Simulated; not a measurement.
**YS: a listed cell, distorted in several ways**

Aim: see how energy, forces, stress and gap of YS answer to moves of single atoms, further strains and shifts. Nothing is relaxed unless a step says so.

Program: an electronic-structure code. Level of theory: DFT PBEsol, scalar-relativistic, plane waves, PAW. These are calculated values, not measurements.

1 further run of the same task is left out (set aside as unsound or not needed).

### 1 The structure to begin with

It takes space group Fm-3m (No. 225, cubic). The conventional cell has a = 5.487 Å, b = 5.487 Å, c = 5.487 Å, α = 90.00°, β = 90.00°, γ = 90.00°. Around Y (site symmetry m-3m) lie 6 S at 2.74 Å. S (site symmetry m-3m) is surrounded by 6 Y at 2.74 Å.

As a file:

```cif
data_structure
_symmetry_space_group_name_H-M 'P 1'
_symmetry_Int_Tables_number 1
_cell_length_a 3.8801
_cell_length_b 3.8801
_cell_length_c 3.8801
_cell_angle_alpha 60.000
_cell_angle_beta 60.000
_cell_angle_gamma 60.000
_cell_volume 41.31
loop_
_atom_site_label
_atom_site_type_symbol
_atom_site_fract_x
_atom_site_fract_y
_atom_site_fract_z
_atom_site_occupancy
Y1 Y 0.50000 0.50000 0.50000 1
S1 S 0.00000 0.00000 0.00000 1
```

The structure comes from the Crystallography Open Database.

### 2 A distortion of lower symmetry

Against the listed cell: strain xx, yy, zz, yz, xz, xy = +0.3, +6.3, +0.3, +0.0, +0.0, +0.0 %; atoms moved by 0.15 Å root mean square, at most 0.15 Å.

The input, input.yaml:

```yaml
crystal:
  lattice:
    - [0.0, 2.915731728, 2.751112728]
    - [2.751112728, 0.0, 2.751112728]
    - [2.751112728, 2.915731728, 0.0]
  atoms:
    - { symbol: "Y", position: [0.4726641518, 0.5273358482, 0.4726641518] }
    - { symbol: S, position: [0.0273358482, -0.0273358482, 0.0273358482] }
basis:
  ecutwfc: 420
kpoints:
  mp_grid: { grid: [12, 12, 12] }
hamiltonian:
  xc: pbesol
scf:
  occupations: { method: gaussian, width: 0.1 }
output:
  forces: true
  stress: true
  eigenvalues: true
```

### 3 A single atom displaced

The input, input.yaml:

```yaml
crystal:
  lattice:
    - [0.0, 2.74365, 2.74365]
    - [2.74365, 0.0, 2.74365]
    - [2.74365, 2.74365, 0.0]
  atoms:
    - { symbol: "Y", position: [0.5, 0.5, 0.5] }
    - { symbol: S, position: [0.0204034771, -0.0208882328, -0.0103220163] }
basis:
  ecutwfc: 420
kpoints:
  mp_grid: { grid: [12, 12, 12] }
hamiltonian:
  xc: pbesol
scf:
  occupations: { method: gaussian, width: 0.1 }
output:
  forces: true
  stress: true
  eigenvalues: true
```

### 4 A change within the space group

The input, input.yaml:

```yaml
crystal:
  lattice:
    - [0.0, 2.690203698, 2.690203698]
    - [2.690203698, 0.0, 2.690203698]
    - [2.690203698, 2.690203698, 0.0]
  atoms:
    - { symbol: "Y", position: [0.5, 0.5, 0.5] }
    - { symbol: S, position: [0.0, 0.0, 0.0] }
basis:
  ecutwfc: 420
kpoints:
  mp_grid: { grid: [14, 14, 14] }
hamiltonian:
  xc: pbesol
scf:
  occupations: { method: gaussian, width: 0.1 }
output:
  forces: true
  stress: true
  eigenvalues: true
  populations: true
```

Before running it: what results should come out? Wanted: for each run, case; energy; pressure; largest force.

The runs gave:

| step | case | energy (meV/atom) | pressure (GPa) | largest force (eV/Å) | gap on the mesh (eV) |
| --- | --- | --- | --- | --- | --- |
| 2 | a distortion of lower symmetry | +0.0 | -3.8 | 1.33 | 0.00 |
| 3 | a single atom displaced | -139.5 | -1.2 | 0.67 | 0.00 |
| 4 | a change within the space group | -139.3* | 5.0 | 0.00 | 0.00 |

Energies are counted from step 2, with the smearing taken to zero; a star marks another k mesh, which can shift energies by itself, so starred rows don't rank against the others. A gap of 0.00 means none on the mesh at this level.

In words: Among the distorted cells of the listed formula and level the largest force, 1.33 eV/Å, comes in step 2, shared by 2 atoms. The distorted cells of the listed formula and level show no gap on the mesh. The final runs have no spin polarisation, so no magnetic state was tried and one may lie lower.

Time and hardware: 3 timed runs behind this (PBEsol single point; inputs of 2 atoms) took 2.4 to 24 s of wall time each, on one thread (processor not recorded). The program was a development build.
